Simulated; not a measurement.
# Al4Cu: further runs on a relaxed guess, part 2 of 3

Aim: for this structure of Al4Cu, see whether it has a gap, which orbitals make up the states near it and how charge is shared, tighten the relaxation, compute its phonons and repeat the electronic structure at other levels of theory.

DFT PBE, scalar-relativistic, plane waves, PAW.

### Step 3. Relaxing to 0.001 eV/Å, on the response runs' mesh and smearing

Input file input.yaml:

```yaml
crystal:
  lattice:
    - [-1.4165763331, 1.4165763331, 9.5563277199]
    - [1.4165763331, -1.4165763331, 9.5563277199]
    - [1.4165763331, 1.4165763331, -9.5563277199]
  atoms:
    - { symbol: Al, position: [0.5880348408, 0.5880348408, 0.0] }
    - { symbol: Al, position: [0.1960745578, 0.1960745578, 0.0] }
    - { symbol: Al, position: [0.8039254422, 0.8039254422, 0.0] }
    - { symbol: Al, position: [0.4119651592, 0.4119651592, 0.0] }
    - { symbol: Cu, position: [0.0, 0.0, 0.0] }
basis:
  ecutwfc: 420
kpoints:
  mp_grid: { grid: [18, 18, 18] }
hamiltonian:
  xc: pbe
scf:
  occupations: { method: fermi_dirac, width: 0.15 }
output:
  forces: true
  stress: true
  eigenvalues: true
relax:
  adjacent_minimum: "off"
  f_tol: 0.001
  max_steps: 60
  cell: { stress_tol: 0.01 }
```

Run with:

```console
$ dft run input.yaml --threads 1 --pin off --max-ram 2560MiB --backend cpu --events-out ev --progress --plain --runs-dir out
```

Log:

```text
Warning: RAYON_NUM_THREADS=1 ignored (pool sized by the plan → 1); use --threads N
basis.fft_grid_basis auto: the FFT boxes are laid along the combinations [[1, 0, 1], [0, 1, 1], [0, 0, 1]] of the cell's own vectors, 2.833, 2.833 and 9.764 Å long. The dense box has 20×20×72 points. Along the cell's own vectors, as sized, it would have 72×72×72, 12.96 times as many. Of the 16 symmetry operations that the crystal satisfies within crystal.symmetry.tolerance (time reversal apart; of a slab, those that keep its plane) the dense box along the cell's own vectors carries 16, and the one as laid loses 12 of those. basis.fft_grid_basis: typed keeps the cell's own vectors: state it where this run's energies or levels are differenced outside the engine with another run's, or held beside a run that keeps those vectors.
[... 9 set-up lines as earlier in the session ...]
Crystal: 5 atoms, lattice volume = 76.706 Å³
Basis set: ecut = 420 eV, 1507 PW (Γ), FFT grids on a1+a3, a2+a3, a3, exchange–correlation on 40×40×144 points (8 copies of the dense FFT grid, shifted against one another)
Bands: 21, of which v1, the nominal top of the filled ones, is band 16 counted from 1 (15 counted from 0)
[... 2 set-up lines as earlier in the session ...]
k-points: 480 of 5832
[... 8 set-up lines as earlier in the session ...]
SCF iter   1: F=—  HF=-8775.598430 eV  |F-HF|=—  |Δ(HF+E_count)|=         —  Δρ=1.08e-3  dr2=9.57e-4  ethr=1.77e-3  ⟨swp⟩=6.9  Hψ=55146  notcnv=0
preconditioner: auto → Kerker (q_TF=auto, 2.346 Å⁻¹)  [metal: Δε(μ)=0.008 eV  Ē_g=7.286 eV  σ=0.150 eV  W_gap=0.01  n_scr=14 (ndim 8)  ℏωp=20.3 eV  f_vac=0.000  D(μ)=1.86/eV (n_scr^D=6)]
SCF iter   2: F=—  HF=-8775.598531 eV  |F-HF|=—  |Δ(HF+E_count)|=   1.01e-4  Δρ=7.59e-4  dr2=8.33e-4  ethr=3.09e-6  ⟨swp⟩=2.0  Hψ=16325  notcnv=0  defer=1
SCF iter   3: F=—  HF=-8775.598503 eV  |F-HF|=—  |Δ(HF+E_count)|=   2.81e-5  Δρ=3.27e-4  dr2=2.01e-4  ethr=2.69e-6  ⟨swp⟩=1.2  Hψ=10713  notcnv=0  defer=1
SCF iter   4: F=—  HF=-8775.598497 eV  |F-HF|=—  |Δ(HF+E_count)|=   5.66e-6  Δρ=3.66e-4  dr2=5.96e-5  ethr=6.50e-7  ⟨swp⟩=2.2  Hψ=14847  notcnv=0  defer=1
SCF iter   5: F=—  HF=-8775.598598 eV  |F-HF|=—  |Δ(HF+E_count)|=   1.01e-4  Δρ=4.10e-5  dr2=2.13e-6  ethr=1.92e-7  ⟨swp⟩=2.3  Hψ=15521  notcnv=0  defer=1
SCF iter   6: F=-8775.598598 eV  HF=-8775.598598 eV  |F-HF|=6.02e-8  |Δ(HF+E_count)|=   1.09e-7  Δρ=4.74e-6  dr2=6.59e-8  ethr=3.23e-10  ⟨swp⟩=3.5  Hψ=36953  notcnv=0
SCF 1 converged in 6 iterations: F = -8775.598598 eV  dr2 = 6.59e-8
relax step   1: F+E_penalty+E_count = -8775.59859772 eV  Δ(F+E_penalty+E_count) = +0.000e0 eV  max|allowed force component| = 1.753e-2 eV/Å  Δτ_max = 0.0000 Å  P = +0.071 GPa  Ω = 76.706 Å³  (6 SCF iters, dr2 threshold 1.00e-7 eV, accepted)
Crystal: 5 atoms, lattice volume = 76.722 Å³
Initial density: handed on by an earlier stage of this run
Initial wavefunctions: those handed on with the density
iter 1 solved again at ethr=1.56e-6 eV; its pass at ethr=3.10e-3 eV (dr2=4.84e-4 eV) is discarded
SCF iter   1: F=—  HF=-8775.598662 eV  |F-HF|=—  |Δ(HF+E_count)|=         —  Δρ=2.37e-4  dr2=4.90e-4  ethr=1.56e-6  ⟨swp⟩=2.2  Hψ=56972  notcnv=0
preconditioner: auto → Kerker (q_TF=auto, 2.346 Å⁻¹)  [metal: Δε(μ)=0.002 eV  Ē_g=7.280 eV  σ=0.150 eV  W_gap=0.00  n_scr=14 (ndim 8)  ℏωp=20.3 eV  f_vac=0.000  D(μ)=1.87/eV (n_scr^D=6)]
SCF iter   2: F=—  HF=-8775.598637 eV  |F-HF|=—  |Δ(HF+E_count)|=   2.45e-5  Δρ=1.46e-4  dr2=2.17e-4  ethr=1.56e-6  ⟨swp⟩=1.0  Hψ=10096  notcnv=0
SCF iter   3: F=—  HF=-8775.598617 eV  |F-HF|=—  |Δ(HF+E_count)|=   1.98e-5  Δρ=1.47e-4  dr2=9.83e-6  ethr=7.02e-7  ⟨swp⟩=1.5  Hψ=10505  notcnv=0
SCF iter   4: F=—  HF=-8775.598730 eV  |F-HF|=—  |Δ(HF+E_count)|=   1.13e-4  Δρ=2.38e-5  dr2=1.36e-6  ethr=3.17e-8  ⟨swp⟩=2.3  Hψ=16918  notcnv=0
iter 5 did not close the SCF: its close was put off for the readings that it lacked (scf_convergence_deferred on its scf_iter line)
SCF iter   5: F=-8775.598730 eV  HF=-8775.598730 eV  |F-HF|=4.24e-8  |Δ(HF+E_count)|=   1.78e-7  Δρ=6.52e-6  dr2=4.02e-8  ethr=4.39e-9  ⟨swp⟩=1.4  Hψ=10453  notcnv=0
SCF iter   6: F=-8775.598730 eV  HF=-8775.598730 eV  |F-HF|=2.82e-9  |Δ(HF+E_count)|=   1.05e-8  Δρ=1.61e-6  dr2=3.39e-9  ethr=1.30e-10  ⟨swp⟩=2.1  Hψ=33381  notcnv=0
SCF 2 converged in 6 iterations: F = -8775.598730 eV  dr2 = 3.39e-9
relax step   2: F+E_penalty+E_count = -8775.59873020 eV  Δ(F+E_penalty+E_count) = -1.325e-4 eV  max|allowed force component| = 6.023e-3 eV/Å  Δτ_max = 0.0039 Å  P = +0.030 GPa  Ω = 76.722 Å³  energy of the carried Pulay correction = -7.191e-6 eV  (6 SCF iters, dr2 threshold 4.60e-8 eV, accepted)
Crystal: 5 atoms, lattice volume = 76.745 Å³
iter 1 solved again at ethr=1.14e-7 eV; its pass at ethr=3.10e-3 eV (dr2=3.53e-5 eV) is discarded
SCF iter   1: F=—  HF=-8775.598612 eV  |F-HF|=—  |Δ(HF+E_count)|=         —  Δρ=1.21e-4  dr2=3.54e-5  ethr=1.14e-7  ⟨swp⟩=1.1  Hψ=48648  notcnv=0
preconditioner: auto → Kerker (q_TF=auto, 2.346 Å⁻¹)  [metal: Δε(μ)=0.000 eV  Ē_g=7.281 eV  σ=0.150 eV  W_gap=0.00  n_scr=14 (ndim 8)  ℏωp=20.3 eV  f_vac=0.000  D(μ)=1.86/eV (n_scr^D=6)]
SCF iter   2: F=—  HF=-8775.598736 eV  |F-HF|=—  |Δ(HF+E_count)|=   1.24e-4  Δρ=3.31e-5  dr2=9.73e-6  ethr=1.14e-7  ⟨swp⟩=1.0  Hψ=10106  notcnv=0
SCF iter   3: F=—  HF=-8775.598732 eV  |F-HF|=—  |Δ(HF+E_count)|=   3.81e-6  Δρ=3.55e-5  dr2=3.10e-6  ethr=3.14e-8  ⟨swp⟩=1.2  Hψ=10769  notcnv=0
SCF iter   4: F=—  HF=-8775.598729 eV  |F-HF|=—  |Δ(HF+E_count)|=   3.31e-6  Δρ=6.87e-6  dr2=5.61e-8  ethr=1.00e-8  ⟨swp⟩=1.3  Hψ=10559  notcnv=0
iter 5 did not close the SCF: its close was put off for the readings that it lacked (scf_convergence_deferred on its scf_iter line)
SCF iter   5: F=-8775.598729 eV  HF=-8775.598729 eV  |F-HF|=1.80e-10  |Δ(HF+E_count)|=   6.15e-9  Δρ=9.38e-7  dr2=7.04e-10  ethr=1.81e-10  ⟨swp⟩=2.0  Hψ=12877  notcnv=0
SCF iter   6: F=-8775.598729 eV  HF=-8775.598729 eV  |F-HF|=1.26e-10  |Δ(HF+E_count)|=  7.91e-10  Δρ=3.27e-7  dr2=1.78e-10  ethr=2.27e-12  ⟨swp⟩=2.0  Hψ=31862  notcnv=0
SCF 3 converged in 6 iterations: F = -8775.598729 eV  dr2 = 1.78e-10
relax step   3: F+E_penalty+E_count = -8775.59872882 eV  Δ(F+E_penalty+E_count) = +1.383e-6 eV  max|allowed force component| = 9.910e-4 eV/Å  Δτ_max = 0.0008 Å  P = +0.003 GPa  Ω = 76.745 Å³  energy of the carried Pulay correction = -1.769e-5 eV  (6 SCF iters, dr2 threshold 6.98e-9 eV, accepted)
Initial wavefunctions: pseudopotential atomic-orbital guess (no wavefunctions were taken with the density)
iter 1 solved again at ethr=5.19e-7 eV; its pass at ethr=3.10e-3 eV (dr2=1.61e-4 eV) is discarded
SCF iter   1: F=—  HF=-8775.598624 eV  |F-HF|=—  |Δ(HF+E_count)|=         —  Δρ=2.20e-6  dr2=2.93e-9  ethr=5.19e-7  ⟨swp⟩=2.5  Hψ=75465  notcnv=0
eigensolver tolerance schedule: the retry pair's looser diagonalisation over-reported the residual by 54923.91 of it (diagonalisation noise at an unbounded share of the residual, at the tolerance the schedule requests for it); recorded, not acted on — ethr = c·dr2/N_el stays at c = 1.0e-1
preconditioner: auto → Kerker (q_TF=auto, 2.346 Å⁻¹)  [metal: Δε(μ)=0.000 eV  Ē_g=7.280 eV  σ=0.150 eV  W_gap=0.00  n_scr=14 (ndim 8)  ℏωp=20.3 eV  f_vac=0.000  D(μ)=1.86/eV (n_scr^D=6)]
SCF iter   2: F=—  HF=-8775.598746 eV  |F-HF|=—  |Δ(HF+E_count)|=   1.22e-4  Δρ=1.07e-6  dr2=2.37e-10  ethr=9.44e-12  ⟨swp⟩=3.1  Hψ=24187  notcnv=0
SCF iter   3: F=—  HF=-8775.598746 eV  |F-HF|=—  |Δ(HF+E_count)|=  4.20e-10  Δρ=6.44e-7  dr2=1.11e-10  ethr=1.00e-12  ⟨swp⟩=1.0  Hψ=10080  notcnv=0
SCF iter   4: F=—  HF=-8775.598746 eV  |F-HF|=—  |Δ(HF+E_count)|=  1.98e-10  Δρ=2.14e-7  dr2=2.26e-11  ethr=1.00e-12  ⟨swp⟩=1.3  Hψ=11414  notcnv=0
SCF iter   5: F=—  HF=-8775.598746 eV  |F-HF|=—  |Δ(HF+E_count)|=  5.46e-12  Δρ=5.31e-8  dr2=2.36e-12  ethr=1.00e-12  ⟨swp⟩=1.0  Hψ=10080  notcnv=0
iter 6 did not close the SCF: its close was put off for the readings that it lacked (scf_convergence_deferred on its scf_iter line)
SCF iter   6: F=-8775.598746 eV  HF=-8775.598746 eV  |F-HF|=1.82e-12  |Δ(HF+E_count)|=  3.64e-12  Δρ=3.51e-8  dr2=8.55e-13  ethr=1.00e-12  ⟨swp⟩=1.0  Hψ=10080  notcnv=0
iter 7 did not close the SCF: its close was put off for the readings that it lacked (scf_convergence_deferred on its scf_iter line)
SCF iter   7: F=-8775.598746 eV  HF=-8775.598746 eV  |F-HF|=7.28e-12  |Δ(HF+E_count)|=  3.64e-12  Δρ=1.22e-8  dr2=1.35e-13  ethr=1.00e-12  ⟨swp⟩=1.0  Hψ=10080  notcnv=0
iter 8 did not close the SCF: its close was put off for the readings that it lacked (scf_convergence_deferred on its scf_iter line)
SCF iter   8: F=-8775.598746 eV  HF=-8775.598746 eV  |F-HF|=1.82e-12  |Δ(HF+E_count)|=  1.82e-12  Δρ=7.48e-9  dr2=5.35e-14  ethr=1.00e-12  ⟨swp⟩=1.0  Hψ=10080  notcnv=0
iter 9 did not close the SCF: its close was put off for the readings that it lacked (scf_convergence_deferred on its scf_iter line)
SCF iter   9: F=-8775.598746 eV  HF=-8775.598746 eV  |F-HF|=5.46e-12  |Δ(HF+E_count)|=  3.64e-12  Δρ=3.39e-9  dr2=1.11e-14  ethr=1.00e-12  ⟨swp⟩=1.0  Hψ=10080  notcnv=0
SCF iter  10: F=-8775.598746 eV  HF=-8775.598746 eV  |F-HF|=0.00e0  |Δ(HF+E_count)|=  3.64e-12  Δρ=7.33e-10  dr2=2.97e-16  ethr=1.00e-12  ⟨swp⟩=2.0  Hψ=27746  notcnv=0
SCF 4 converged in 10 iterations: F = -8775.598746 eV  dr2 = 2.97e-16
relax step   4: F+E_penalty+E_count = -8775.59874641 eV  Δ(F+E_penalty+E_count) = -1.759e-5 eV  max|allowed force component| = 9.924e-4 eV/Å  Δτ_max = 0.0000 Å  P = +0.003 GPa  Ω = 76.745 Å³  stress off target by 3.45e-3 GPa  SCF on the basis re-selected at this cell (its energy is not comparable with the rows above)  (10 SCF iters)
basis re-selected at this cell: Δ(F+E_penalty+E_count) = -1.759e-5 eV, ΔP = +0.000 GPa vs the last step (what re-selecting the basis moved, of the pressure what is left beyond the Pulay correction that the steps carried, after the strain that the cell walked since its last selection, with what the two solves' SCF thresholds leave and, on support functions, any second-order correction that the steps lacked; it is no measure of the basis error at this ecutwfc). This SCF's stress stands 3.45e-3 GPa from its target on what of the cell is left free (relax.cell.stress_tol is 1.00e-2 GPa) and its largest allowed force component is 9.92e-4 eV/Å (relax.f_tol is 1.00e-3 eV/Å): within both
SCF converged after 10 iterations
Free energy (F): -8775.598746 eV
Harris-Foulkes:  -8775.598746 eV  (|F-HF|=0.00e0)
Internal energy: -8775.462265 eV  (E = F + TS)
E sigma→0 (E₀):  -8775.530506 eV
Entropy (-TS):   -0.136481 eV (-27.296 meV/atom)
Fermi energy:    9.580785 eV
--- Per-component energies (eV) ---
  E_band       = -453.575282
  E_kinetic    = 391.678722
  E_local      = -8524.194914  (includes V_loc(G=0)·N_el)
  E_nonlocal   = 427.890893
  E_hartree    = 3972.886379
  E_xc         = -249.237748
  E_vxc        = -232.421476  (∫ρ·V_xc dr)
  E_paw        = -3529.922110  (= ΣΔE_a)
  E_vpaw       = -462.301540  (= ΣTr[D̂ρ^β])
  E_aug_tail   = 0.000272  (compensation charges beyond the density's cutoff)
  E_ewald      = -1264.563760
  E_smearing   = -0.136481  (= −TS)
  E_closure    = -0.000000  (closes the sum)
  Σ components = -8775.598746   (vs F -8775.598746, Δ=0.00e0)
--- Forces (eV/Å), atoms counted from 1 ---
  atom   1  Al     0.00000000     0.00000000     0.00099240
  atom   2  Al     0.00000000     0.00000000    -0.00022828
  atom   3  Al    -0.00000000     0.00000000     0.00022828
  atom   4  Al    -0.00000000    -0.00000000    -0.00099240
  atom   5  Cu     0.00000000     0.00000000     0.00000000
  max |Σ_I F_I| component: 5.42e-19 eV/Å
--- Stress (GPa, compression-positive) ---
        0.003449       0.000000      -0.000000
        0.000000       0.003449       0.000000
        0.000000       0.000000       0.003224
  P = ⅓ Tr σ = 0.0034 GPa (0.034 kbar)
--- Band table (eV; the first three rows and the last of 480) ---
  k-point 0: bands = ["-104.0023", "-61.4057", "-61.3352", "-61.3352", "-1.5326", "-0.0139", "0.2100", "4.2485", "4.8958", "5.2029", "6.0150", "6.0150", "6.2453", "6.3780", "12.4553", "13.7079", "15.3347", "15.8550", "15.8550", "16.0257", "16.0257"]
  k-point 1: bands = ["-104.0023", "-61.4056", "-61.3357", "-61.3357", "-1.4182", "0.0949", "0.3248", "4.3369", "4.9377", "5.2236", "5.9891", "6.0832", "6.2806", "6.3492", "12.5684", "13.7695", "13.8185", "14.4566", "15.1336", "15.4565", "16.7860"]
  k-point 2: bands = ["-104.0021", "-61.4054", "-61.3370", "-61.3369", "-1.0759", "0.4201", "0.6676", "4.5871", "5.0401", "5.2865", "5.9130", "6.2585", "6.3131", "6.4016", "12.2787", "12.8756", "12.9145", "13.7809", "13.8776", "14.5480", "15.3578"]
  k-point 479: bands = ["-104.0023", "-61.4057", "-61.3352", "-61.3352", "-1.1664", "-1.0790", "1.9703", "2.1778", "5.2029", "5.4117", "6.0150", "6.0150", "6.3780", "7.7612", "9.8135", "15.3384", "15.5503", "15.5503", "16.3903", "16.9920", "16.9920"]
--- Relaxed structure (3 steps of the walk, 3 accepted, 1 SCFs on fresh bases) ---
  F+E_penalty+E_count = -8775.59874641 eV   max|allowed force component| = 9.924e-4 eV/Å   (the final SCF, on the basis selected at the relaxed cell)
  cell:  # Å, volume = 76.7450 Å³
    - [-1.4177108386753927, 1.4177108386753927, 9.545860007180032]
    - [1.4177108386753927, -1.4177108386753927, 9.545860007180032]
    - [1.4177108386753927, 1.4177108386753927, -9.545860007180032]
  atoms:
    - { symbol: Al, position: [0.5881621955167101, 0.5881621955167101, 8.313427061891822e-37] }
    - { symbol: Al, position: [0.19623713467146, 0.19623713467146, 2.2466165009753597e-37] }
    - { symbol: Al, position: [0.8037628653285399, 0.8037628653285399, 5.055333565651765e-36] }
    - { symbol: Al, position: [0.41183780448328994, 0.41183780448328994, -5.966143680525965e-37] }
    - { symbol: Cu, position: [2.2602134196388473e-21, 2.2602134196388435e-21, 1.646350244273623e-36] }
```

It took 3 min on 1 thread of Intel Xeon at 2.70GHz, shared host; peak memory 0.88 GiB.

Step by step:

```csv
step,E - E(step 1) (eV/cell),largest force component (eV/Å),pressure (GPa),volume (Å³)
1,0.0000,0.0175,0.07,76.71
2,-0.0001,0.0060,0.03,76.72
3,-0.0001,0.0010,0.00,76.75
4,-0.0001,0.0010,0.00,76.75
```

Step 1 is the start. Step 4 repeats the geometry before it on a plane-wave basis chosen anew for that cell, so its energy need not be comparable with the rows above.

Lengths and angles in the start's conventional setting:

|  | before | after | change |
| --- | --- | --- | --- |
| a (Å) | 2.833 | 2.835 | +0.1 % |
| b (Å) | 2.833 | 2.835 | +0.1 % |
| c (Å) | 19.113 | 19.092 | -0.1 % |
| volume (Å³/atom) | 15.34 | 15.35 | +0.1 % |
| shortest distance (Å) | 2.616 | 2.618 | +0.1 % |
| space group (0.01 Å) | I4/mmm | I4/mmm | same |

The run keeps the 16 symmetry operations of the start, so it could not have lowered the symmetry.

### Step 4. Variant: hubbard.sites [{species: Cu, l: d, u_eff: 4.0}], hubbard.double_counting amf, lower_state_search light

Input file input.yaml:

```yaml
crystal:
  lattice:
    - [-1.4177108387, 1.4177108387, 9.5458600072]
    - [1.4177108387, -1.4177108387, 9.5458600072]
    - [1.4177108387, 1.4177108387, -9.5458600072]
  atoms:
    - { symbol: Al, position: [0.5881621955, 0.5881621955, 0.0] }
    - { symbol: Al, position: [0.1962371347, 0.1962371347, 0.0] }
    - { symbol: Al, position: [0.8037628653, 0.8037628653, 0.0] }
    - { symbol: Al, position: [0.4118378045, 0.4118378045, 0.0] }
    - { symbol: Cu, position: [0.0, 0.0, 0.0] }
basis:
  ecutwfc: 420
kpoints:
  mp_grid: { grid: [18, 18, 18] }
hamiltonian:
  xc: pbe
  hubbard: { sites: [{ species: Cu, l: d, u_eff: 4.0 }], double_counting: amf }
scf:
  occupations: { method: fermi_dirac, width: 0.15 }
  lower_state_search: light
output:
  forces: true
  eigenvalues: true
  stress: true
```

Run with:

```console
$ dft run input.yaml --threads 1 --pin off --max-ram 2560MiB --backend cpu --events-out ev --progress --plain --runs-dir out
```

Log, shortened:

```text
Warning: RAYON_NUM_THREADS=1 ignored (pool sized by the plan → 1); use --threads N
[...]
Al: projections on atomic orbitals take those of the free atom [Ne] 3s2 3p1, of charge +0.00 (hamiltonian.pseudopotentials.projection_atoms); the dataset's partial waves leave at most 3.3e-8 of an orbital's norm unspanned inside its sphere
[...]
  atom   3  Al    -0.00000000     0.00000000     0.00016792
  atom   4  Al     0.00000000    -0.00000000    -0.00014145
  atom   5  Cu     0.00000000     0.00000000     0.00000000
[...]
--- Stress (GPa, compression-positive) ---
        0.010142       0.000000       0.000000
        0.000000       0.010142       0.000000
        0.000000       0.000000      -0.013438
  P = ⅓ Tr σ = 0.0023 GPa (0.023 kbar)
--- Band table (eV; the first three rows and the last of 480) ---
[... band rows left out ...]
[...]
Occupation matrices written to <dir>
```

Run time: 86 s. Hardware: 1 thread of Intel Xeon at 2.70GHz, shared host; peak memory 1.5 GiB.

| run | ending | energy change | pressure (GPa) | gap (eV) | force (eV/Å) | cycles | time |
| --- | --- | --- | --- | --- | --- | --- | --- |
| step 3 | converged | 0 | 0.0 | 0.00 | 0.00 | 28 | 3 min |
| variant | converged | -0.4 meV/atom (U changed: no physical gain or loss) | 0.0 | 0.00 | 0.00 | 12 | 86 s |


### Step 5. Linear response at Γ

Input file input.yaml:

```yaml
crystal:
  lattice:
    - [-1.4177108387, 1.4177108387, 9.5458600072]
    - [1.4177108387, -1.4177108387, 9.5458600072]
    - [1.4177108387, 1.4177108387, -9.5458600072]
  atoms:
    - { symbol: Al, position: [0.5881621955, 0.5881621955, 0.0] }
    - { symbol: Al, position: [0.1962371347, 0.1962371347, 0.0] }
    - { symbol: Al, position: [0.8037628653, 0.8037628653, 0.0] }
    - { symbol: Al, position: [0.4118378045, 0.4118378045, 0.0] }
    - { symbol: Cu, position: [0.0, 0.0, 0.0] }
basis:
  ecutwfc: 420
kpoints:
  mp_grid: { grid: [18, 18, 18] }
hamiltonian:
  xc: pbe
scf:
  occupations: { method: fermi_dirac, width: 0.15 }
output:
  eigenvalues: true
phonons:
  method: dfpt
  eigenvectors: true
```

Run with:

```console
$ dft run input.yaml --threads 1 --pin off --max-ram 2560MiB --backend cpu --events-out ev --progress --plain --runs-dir out
```

Log:

```text
Warning: RAYON_NUM_THREADS=1 ignored (pool sized by the plan → 1); use --threads N
zone centre: on kpoints.mp_grid the ground state, and the responses unless they are solved on pairs of k-points, stand on 865 of the mesh's 5832 k-points, reduced under 4 symmetry operations, with k and −k counted as one. Each operation leaves every solved displacement unchanged or reverses it
[... 9 set-up lines as earlier in the session ...]
Crystal: 5 atoms, lattice volume = 76.745 Å³
Basis set: ecut = 420 eV, 1507 PW (Γ), exchange–correlation on 144×144×144 points (8 copies of the dense FFT grid, shifted against one another)
Bands: 21, of which v1, the nominal top of the filled ones, is band 16 counted from 1 (15 counted from 0)
[... 1 set-up line as earlier in the session ...]
k-points: 865 of 5832 (irreducible under 4 space group operations, time reversal used)
[... 8 set-up lines as earlier in the session ...]
SCF iter   1: F=—  HF=-8775.598683 eV  |F-HF|=—  |Δ(HF+E_count)|=         —  Δρ=1.08e-3  dr2=9.91e-4  ethr=1.77e-3  ⟨swp⟩=6.8  Hψ=99318  notcnv=0
preconditioner: auto → Kerker (q_TF=auto, 2.346 Å⁻¹)  [metal: Δε(μ)=0.002 eV  Ē_g=7.281 eV  σ=0.150 eV  W_gap=0.00  n_scr=14 (ndim 8)  ℏωp=20.3 eV  f_vac=0.000  D(μ)=1.86/eV (n_scr^D=6)]
SCF iter   2: F=—  HF=-8775.598777 eV  |F-HF|=—  |Δ(HF+E_count)|=   9.43e-5  Δρ=7.59e-4  dr2=8.53e-4  ethr=3.20e-6  ⟨swp⟩=1.9  Hψ=29208  notcnv=0  defer=1
SCF iter   3: F=—  HF=-8775.598745 eV  |F-HF|=—  |Δ(HF+E_count)|=   3.23e-5  Δρ=3.26e-4  dr2=1.83e-4  ethr=2.75e-6  ⟨swp⟩=1.2  Hψ=19956  notcnv=0  defer=1
SCF iter   4: F=—  HF=-8775.598741 eV  |F-HF|=—  |Δ(HF+E_count)|=   4.03e-6  Δρ=3.58e-4  dr2=5.77e-5  ethr=5.91e-7  ⟨swp⟩=2.2  Hψ=27370  notcnv=0  defer=1
SCF iter   5: F=—  HF=-8775.598724 eV  |F-HF|=—  |Δ(HF+E_count)|=   1.72e-5  Δρ=4.34e-5  dr2=1.74e-6  ethr=1.86e-7  ⟨swp⟩=2.3  Hψ=27864  notcnv=0  defer=1
SCF iter   6: F=—  HF=-8775.598746 eV  |F-HF|=—  |Δ(HF+E_count)|=   2.25e-5  Δρ=4.90e-6  dr2=2.48e-8  ethr=5.61e-9  ⟨swp⟩=1.2  Hψ=18588  notcnv=0  defer=1
SCF iter   7: F=—  HF=-8775.598746 eV  |F-HF|=—  |Δ(HF+E_count)|=   9.40e-9  Δρ=3.09e-6  dr2=5.39e-9  ethr=8.01e-11  ⟨swp⟩=2.6  Hψ=31725  notcnv=0  defer=1
SCF iter   8: F=—  HF=-8775.598746 eV  |F-HF|=—  |Δ(HF+E_count)|=  8.00e-11  Δρ=4.02e-7  dr2=1.25e-10  ethr=1.74e-11  ⟨swp⟩=1.1  Hψ=18265  notcnv=0  defer=1
SCF iter   9: F=-8775.598746 eV  HF=-8775.598746 eV  |F-HF|=9.09e-12  |Δ(HF+E_count)|=  3.09e-11  Δρ=8.33e-8  dr2=9.29e-12  ethr=1.00e-12  ⟨swp⟩=3.8  Hψ=82681  notcnv=0
SCF 1 converged in 9 iterations: F = -8775.598746 eV  dr2 = 9.29e-12
DFPT response loops at Γ: preconditioner auto → Kerker (q_TF=auto, 2.346 Å⁻¹) (partly filled bands, converged f_vac=0.000); β = 1.00, the filter's whole step (`scf.mixing.beta` (0.50) is not read by the response loops under this deck's `scf.mixing.preconditioner`; to damp them name `kerker` or `kerker_dos`, under which they read `scf.mixing.beta`, and type it under 1.00, their step now; both keys bind the ground state too); Broyden in place of MSR1
the run's response loops start from zero, take more passes and end by a threshold: the memory limit or budget leaves too little room for the subspace of the ground state's own states beside the solves, or none could be made (phonons.method)
```

Run time: 42 min. Hardware: 1 thread of Intel Xeon at 2.70GHz, shared host.

It was stopped at the time limit.

(Part 2 of 3 ends here.)
